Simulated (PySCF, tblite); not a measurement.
# C3H10BrFSi3: geometry, infrared bands and NMR shifts

What infrared bands and NMR shifts should C3H10BrFSi3 (`F[C@@H]1[SiH2][SiH2]C[C@H](Br)[SiH2]1`) show?

The runs use tblite 0.8.0 and PySCF 2.14.0, with density-fitted response routines of our own; the level of theory stands in each step. All values are computed, except where a source is named. Atoms are numbered from 0 throughout.

## 1. The molecule as given

18 atoms, charge 0, multiplicity 1; geometry from: force field or distance geometry start.

Bonds of the start (Å): F0–C1 1.37, C1–Si2 1.89, Si2–Si3 2.24, Si3–C4 1.87, C4–C5 1.52, C5–Br6 1.92, C5–Si7 1.89, Si7–C1 1.86, C1–H8 1.13, Si2–H9 1.46, Si2–H10 1.44, Si3–H11 1.47, Si3–H12 1.48, C4–H13 1.10, C4–H14 1.12, C5–H15 1.12, Si7–H16 1.46, Si7–H17 1.45.

## 2. Relaxing the molecule with GFN2-xTB

The job: settings as JSON, then the geometry in Å.

```
{"job": {"kind": "relax", "xc": "GFN2-xTB", "basis": "xTB"}, "charge": 0, "multiplicity": 1}
F      1.527800     2.621700     0.846900
C      0.773100     1.479100     0.839200
Si     1.876500    -0.016400     0.489000
Si     0.446600    -1.741400     0.371900
C     -0.907100    -1.217700    -0.799200
C     -1.598500    -0.020900    -0.161200
Br    -3.345100     0.310300    -0.875500
Si    -0.486300     1.457700    -0.530200
H      0.290600     1.269600     1.834500
H      2.369600     0.192400    -0.873500
H      2.910700    -0.205900     1.476000
H      1.112500    -2.958900    -0.104600
H     -0.177800    -1.950800     1.702500
H     -1.624600    -2.024300    -0.995500
H     -0.441600    -0.832800    -1.744600
H     -1.693900    -0.193300     0.940300
H      0.193600     1.142700    -1.787600
H     -1.235100     2.695200    -0.640300
```

Started as:

```console
OMP_NUM_THREADS=1 python probes_run.py task.json out
```

This one command runs all jobs of the session in turn.

The program printed:

```text
step      E/eV     max force
  0    -693.06591    1.464
  1    -693.21339    0.846
  2    -693.31772    0.672
  3    -693.40528    0.727
  4    -693.47636    0.670
  5    -693.51137    0.476
  6    -693.54179    0.374
  7    -693.57031    0.431
  8    -693.60165    0.549
  9    -693.63318    0.577
 10    -693.65717    0.349
 11    -693.67138    0.313
 12    -693.68275    0.243
 13    -693.69305    0.274
 14    -693.70198    0.314
 15    -693.71145    0.279
 16    -693.72248    0.314
 17    -693.73321    0.298
 18    -693.74218    0.258
 19    -693.75028    0.227
 20    -693.75810    0.240
 21    -693.76552    0.243
 22    -693.77212    0.225
 23    -693.77809    0.196
 24    -693.78350    0.186
 25    -693.78810    0.155
 26    -693.79191    0.204
 27    -693.79515    0.185
 28    -693.79825    0.145
 29    -693.80096    0.103
 30    -693.80297    0.126
 31    -693.80483    0.155
 32    -693.80696    0.153
 33    -693.80904    0.117
 34    -693.81046    0.070
 35    -693.81119    0.061
 36    -693.81171    0.058
 37    -693.81236    0.076
 38    -693.81309    0.074
 39    -693.81366    0.062
 40    -693.81404    0.053
 41    -693.81443    0.052
 42    -693.81497    0.079
 43    -693.81561    0.076
 44    -693.81614    0.056
 45    -693.81650    0.048
 46    -693.81678    0.039
 47    -693.81708    0.051
 48    -693.81738    0.042
 49    -693.81761    0.044
 50    -693.81777    0.037
 51    -693.81794    0.029
 52    -693.81815    0.035
 53    -693.81835    0.034
 54    -693.81851    0.031
 55    -693.81863    0.029
 56    -693.81875    0.030
 57    -693.81890    0.034
 58    -693.81907    0.033
 59    -693.81921    0.021
 60    -693.81930    0.019
 61    -693.81937    0.019
 62    -693.81944    0.022
 63    -693.81955    0.028
 64    -693.81970    0.037
 65    -693.81987    0.033
 66    -693.82002    0.028
 67    -693.82015    0.024
 68    -693.82026    0.025
 69    -693.82037    0.027
 70    -693.82046    0.023
 71    -693.82053    0.018
 72    -693.82059    0.017
 73    -693.82065    0.019
 74    -693.82074    0.026
 75    -693.82084    0.031
 76    -693.82092    0.021
 77    -693.82098    0.016
 78    -693.82101    0.015
 79    -693.82105    0.019
 80    -693.82109    0.018
 81    -693.82112    0.012
 82    -693.82114    0.009
```

Along the way: (not every step is listed)

| step | energy from step 0 (eV) | largest force (eV/Å) |
| --- | --- | --- |
| 0 | 0.0000 | 1.4644 |
| 1 | -0.1475 | 0.8462 |
| 2 | -0.2518 | 0.6722 |
| 3 | -0.3394 | 0.7275 |
| 4 | -0.4104 | 0.6705 |
| 5 | -0.4455 | 0.4760 |
| 6 | -0.4759 | 0.3737 |
| 7 | -0.5044 | 0.4305 |
| 8 | -0.5357 | 0.5489 |
| 14 | -0.6361 | 0.3141 |
| 20 | -0.6922 | 0.2397 |
| 26 | -0.7260 | 0.2035 |
| 32 | -0.7410 | 0.1531 |
| 38 | -0.7472 | 0.0737 |
| 44 | -0.7502 | 0.0563 |
| 50 | -0.7519 | 0.0375 |
| 56 | -0.7528 | 0.0303 |
| 62 | -0.7535 | 0.0217 |
| 68 | -0.7543 | 0.0249 |
| 74 | -0.7548 | 0.0255 |
| 77 | -0.7551 | 0.0158 |
| 78 | -0.7551 | 0.0152 |
| 79 | -0.7551 | 0.0191 |
| 80 | -0.7552 | 0.0175 |
| 81 | -0.7552 | 0.0117 |
| 82 | -0.7552 | 0.0094 |

Close pairs (by a distance rule), those that changed most:

| bond | before (Å) | after (Å) | change (Å) |
| --- | --- | --- | --- |
| C5–Br6 | 1.916 | 1.997 | +0.081 |
| Si2–Si3 | 2.244 | 2.318 | +0.074 |
| C1–Si7 | 1.861 | 1.916 | +0.056 |
| Si3–C4 | 1.865 | 1.919 | +0.054 |
| C1–Si2 | 1.891 | 1.931 | +0.040 |
| F0–C1 | 1.369 | 1.399 | +0.030 |
| C4–H14 | 1.122 | 1.093 | -0.029 |
| C1–H8 | 1.126 | 1.097 | -0.029 |

The end geometry stands in the next job.

## 3. Infrared spectrum with GFN2-xTB

The job: settings as JSON, then the geometry in Å.

```
{"job": {"kind": "ir", "xc": "GFN2-xTB", "basis": "xTB"}, "charge": 0, "multiplicity": 1}
F      1.678239     2.624546     0.537507
C      0.899626     1.478236     0.729384
Si     2.009958    -0.088585     0.528470
Si     0.495331    -1.840155     0.422271
C     -0.956599    -1.304414    -0.712570
C     -1.616560    -0.020768    -0.264991
Br    -3.231637     0.329102    -1.386689
Si    -0.602950     1.591989    -0.454499
H      0.555956     1.550794     1.768499
H      2.792138     0.133508    -0.693000
H      2.956724    -0.113562     1.649297
H      1.027091    -3.073965    -0.167419
H     -0.100913    -2.221284     1.713250
H     -1.696765    -2.109262    -0.742079
H     -0.590287    -1.188230    -1.735551
H     -2.030939    -0.134934     0.737589
H     -0.139429     1.667372    -1.841258
H     -1.457741     2.725929    -0.099867
```

The program printed:

```text
mode    cm-1     km/mol
  1      50.2      0.87
  2      68.4      4.41
  3     107.9      1.04
  4     137.7      0.89
  5     152.6      5.57
  6     202.9      2.44
  7     228.0      3.11
  8     249.2      6.74
  9     266.1      7.34
 10     303.9      5.70
 11     365.2     31.94
 12     416.0     17.29
 13     452.2      9.41
 14     468.4     56.95
 15     509.6      6.43
 16     543.4      7.96
 17     575.5     26.23
 18     581.3     19.94
 19     611.1    226.17
 20     645.6     96.88
 21     651.4     97.86
 22     693.7     65.25
 23     734.5    651.70
 24     748.4      6.59
 25     759.8    217.99
 26     785.5    214.11
 27     799.9    203.02
 28     809.1     22.70
 29     822.7     35.20
 30     983.1     34.76
 31    1056.8     11.08
 32    1064.0     66.32
 33    1095.5     16.82
 34    1160.7      9.32
 35    1242.4     33.05
 36    1257.7      5.76
 37    1282.7     28.80
 38    1486.0      2.24
 39    2178.2    149.80
 40    2216.1    414.41
 41    2223.9    266.09
 42    2227.5    208.05
 43    2275.0    382.38
 44    2285.1    143.03
 45    2883.3     33.35
 46    2942.4     16.12
 47    2954.4     21.50
 48    2967.4     14.39
```

Which atoms move in the most intense modes:

| cm⁻¹ | km/mol | atoms |
| --- | --- | --- |
| 611 | 226.2 | H12 27 %, H11 22 %, H9 13 % |
| 734 | 651.7 | H17 33 %, H16 21 %, Si7 21 % |
| 760 | 218.0 | H16 46 %, H17 43 % |
| 786 | 214.1 | H9 26 %, H10 23 %, H11 20 %, H12 20 % |
| 2216 | 414.4 | H10 63 %, H9 24 % |
| 2224 | 266.1 | H11 89 % |
| 2228 | 208.1 | H9 68 %, H10 25 % |
| 2275 | 382.4 | H16 63 %, H17 32 % |

## 4. Nuclear shieldings: PBE0/pcSseg-1

The job, as its differences from that of step 3:

```diff
@@ -1,2 +1,2 @@
-{"job": {"kind": "ir", "xc": "GFN2-xTB", "basis": "xTB"}, "charge": 0, "multiplicity": 1}
+{"job": {"kind": "nmr", "xc": "PBE0", "basis": "pcSseg-1"}, "charge": 0, "multiplicity": 1}
 F      1.678239     2.624546     0.537507
```

Method: GIAO PBE0/pcSseg-1 NMR shielding, non-relativistic, gas phase.

The program printed:

```text
coarse grid: 72128 points
cycle   1  E = -3661.5185079973  dE = -6.763e-01  |g| = 8.284e-01  |ddm| = 3.950e+00
cycle   2  E = -3661.4894815957  dE =  2.903e-02  |g| = 7.560e-01  |ddm| = 8.983e-01
cycle   3  E = -3661.5651310655  dE = -7.565e-02  |g| = 2.404e-01  |ddm| = 6.531e-01
cycle   4  E = -3661.5735722612  dE = -8.441e-03  |g| = 4.142e-02  |ddm| = 1.415e-01
cycle   5  E = -3661.5737629389  dE = -1.907e-04  |g| = 1.464e-02  |ddm| = 3.916e-02
cycle   6  E = -3661.5738174724  dE = -5.453e-05  |g| = 3.082e-03  |ddm| = 1.785e-02
cycle   7  E = -3661.5738196504  dE = -2.178e-06  |g| = 1.373e-03  |ddm| = 4.468e-03
final grid: 147800 points
cycle   8  E = -3661.5737381859  dE =  5.279e-07  |g| = 2.121e-03  |ddm| = 4.747e-03
cycle   9  E = -3661.5737362657  dE =  1.920e-06  |g| = 3.431e-03  |ddm| = 5.184e-03
cycle  10  E = -3661.5737393633  dE = -3.098e-06  |g| = 2.016e-04  |ddm| = 3.255e-03
cycle  11  E = -3661.5737393722  dE = -8.941e-09  |g| = 1.969e-05  |ddm| = 1.844e-04
cycle  12  E = -3661.5737393723  dE = -8.822e-11  |g| = 9.924e-06  |ddm| = 3.179e-05
converged SCF energy = -3661.5737393723

GIAO shielding tensors (ppm)
atom      isotropic    diamagn.    paramagn.     s11        s22        s33       span
  0 F      457.834     471.915     -14.081    423.531    448.672    501.299     77.768
  1 C      106.763     254.670    -147.907     49.617     77.299    193.372    143.755
  2 Si     426.236     879.873    -453.637    394.255    420.131    464.322     70.067
  3 Si     430.363     880.323    -449.960    402.646    414.243    474.199     71.553
  4 C      163.578     251.681     -88.102    144.599    162.279    183.857     39.258
  5 C      141.538     250.438    -108.901     98.606    142.313    183.693     85.087
  6 Br    2048.238    3122.153   -1073.915   1293.863   1867.233   2983.618   1689.756
  7 Si     384.414     878.970    -494.556    348.160    382.141    422.941     74.780
  8 H       26.438      31.153      -4.715     24.297     25.876     29.142      4.846
  9 H       27.542      28.850      -1.308     24.694     25.457     32.474      7.780
 10 H       27.444      28.247      -0.803     23.772     24.888     33.672      9.899
 11 H       27.698      28.641      -0.943     23.792     25.218     34.082     10.290
 12 H       27.868      29.388      -1.520     24.164     25.887     33.552      9.388
 13 H       29.531      29.977      -0.446     23.006     30.345     35.241     12.235
 14 H       30.224      31.272      -1.048     26.298     30.076     34.297      8.000
 15 H       28.287      31.258      -2.971     22.207     28.951     33.704     11.496
 16 H       27.408      28.831      -1.423     24.428     26.907     30.891      6.463
 17 H       26.975      28.410      -1.435     22.193     26.760     31.974      9.781
```

Run time: 1.7 min. Hardware: 1 thread of Arm Neoverse N1, shared host; peak memory 1.1 GiB.

Shifts follow as δ = σ(reference) − σ, with reference shieldings (ppm) from runs at the same level and on the same kind of geometry: ¹H TMS 31.72, ¹³C TMS 186.9, ²⁹Si TMS 349.2, ¹⁹F CFCl3 170.9, ⁷⁹Br HBr 2622. The references are single molecules in the gas phase, so shifts against H2O, NH3, PH3, H3PO4 or CFCl3 are not on the usual liquid scales and can be off by tens of ppm.

| atoms | environment | σ (ppm) | δ (ppm) | δ scaled to CDCl3 |
| --- | --- | --- | --- | --- |
| C1 | sp3 CH bonded to F and 2 Si | 106.8 | 80.2 | 76.3 |
| C5 | sp3 CH bonded to Br and Si | 141.5 | 45.4 | 27.5 |
| C4 | sp3 CH2 bonded to Si | 163.6 | 23.3 | 20.9 |
| H8 | hydrogen on an sp3 CH bonded to F and 2 Si | 26.44 | 5.28 | 5.08 |
| H17 | hydrogen on a silicon bonded to 2 C, in a 6-membered ring | 26.98 | 4.74 | – |
| H16 | hydrogen on a silicon bonded to 2 C, in a 6-membered ring | 27.41 | 4.31 | – |
| H10 | hydrogen on a silicon bonded to C, Si, in a 6-membered ring | 27.44 | 4.27 | – |
| H9 | hydrogen on a silicon bonded to C, Si, in a 6-membered ring | 27.54 | 4.18 | – |
| H11 | hydrogen on a silicon bonded to C, Si, in a 6-membered ring | 27.70 | 4.02 | – |
| H12 | hydrogen on a silicon bonded to C, Si, in a 6-membered ring | 27.87 | 3.85 | – |
| H15 | hydrogen on an sp3 CH bonded to Br and Si | 28.29 | 3.43 | 3.34 |
| H13 | hydrogen on an sp3 CH2 bonded to Si | 29.53 | 2.19 | 2.17 |
| H14 | hydrogen on an sp3 CH2 bonded to Si | 30.22 | 1.49 | 1.51 |
| F0 | fluorine on an sp3 carbon | 457.8 | -286.9 | – |
| Si7 | silicon bonded to 2 C, 2 H, in a 6-membered ring | 384.4 | -35.3 | – |
| Si2 | silicon bonded to C, Si, 2 H, in a 6-membered ring | 426.2 | -77.1 | – |
| Si3 | silicon bonded to C, Si, 2 H, in a 6-membered ring | 430.4 | -81.2 | – |
| Br6 | bromine bonded to C | 2048 | 574 | – |

The scaled column applies a straight-line fit of computed shieldings to shifts measured in CDCl3, with any fitted terms for Cl, Br or S neighbours, and one for carbons that bear F (root-mean-square error 0.16 ppm for H, 1.9 ppm for C).

Charges from the same density, by scheme (e):

| atoms | Mulliken | IAO | Hirshfeld | ESP fit |
| --- | --- | --- | --- | --- |
| F0 | -0.34 | -0.32 | -0.12 | -0.23 |
| C1 | -0.35 | -0.35 | -0.11 | 0.01 |
| Si2 | 0.32 | 0.43 | 0.24 | 0.17 |
| Si3 | 0.31 | 0.43 | 0.25 | 0.25 |
| C4 | -0.44 | -0.51 | -0.16 | -0.20 |
| C5 | -0.54 | -0.39 | -0.09 | -0.51 |
| Br6 | -0.15 | -0.09 | -0.05 | -0.08 |
| Si7 | 0.71 | 0.75 | 0.31 | 0.34 |

Mayer bond orders: F0–C1 0.80, C1–Si2 0.86, Si2–Si3 0.89, Si3–C4 0.87, C4–C5 1.00, C5–Br6 0.99, C5–Si7 0.78, Si7–C1 0.86.

Ring of atoms C1, Si2, Si3, C4, C5, Si7: NICS(0) -3.6, NICS(1) -2.7, NICS(1)zz 3.5 ppm (means of both faces; NICS(1) differs between them: -3.8 and -1.6).

## 5. Outcome

| quantity | value |
| --- | --- |
| strongest single infrared mode (GFN2-xTB) | 734 cm⁻¹, 652 km/mol |
| zero-point energy (GFN2-xTB) | 70.8 kcal/mol |
| ¹³C shifts against TMS (PBE0/pcSseg-1) | 80.2, 45.4, 23.3 ppm |
| ¹H shifts against TMS (PBE0/pcSseg-1) | 5.28, 4.74, 4.31, 4.27, 4.18, 4.02, 3.85, 3.43, 2.19, 1.49 ppm |
| ¹⁹F shifts against CFCl3 (PBE0/pcSseg-1) | -286.9 ppm |
| ²⁹Si shifts against TMS (PBE0/pcSseg-1) | -35.3, -77.1, -81.2 ppm |
| ⁷⁹Br shifts against HBr (PBE0/pcSseg-1) | 574 ppm |

**Reading.** The optimisation took 82 steps and gained 0.755 eV; among the close pairs (by a distance rule), C5–Br6 changed most, from 1.916 to 1.997 Å. All 48 modes are real, so the xTB geometry is a minimum. The strongest single mode, at 734 cm⁻¹, has its largest shares on H17, H16 and Si7 (the list is cut at 3 atoms). Unscaled tight-binding wavenumbers are off by several per cent, some by more. Its intensities can rank the bands wrongly. C5 stands next to heavy halogen, whose spin-orbit shielding this run leaves out, so the computed shift lies too far downfield, most of all for carbon beside Br or I. C1 (sp3 CH bonded to F and 2 Si) lies farthest downfield among carbon, at 80.2 ppm; pulled downfield by the heteroatom. The most deshielded hydrogen is H8 (hydrogen on an sp3 CH bonded to F and 2 Si), at 5.28 ppm: its carbon carries F, which withdraws density. At PBE0/pcSseg-1: The widest tensor belongs to Br6: span 1690 ppm, with a paramagnetic part of -1074 ppm. Spin-orbit coupling is left out, which matters for shieldings and couplings at and beside the heavy atoms.
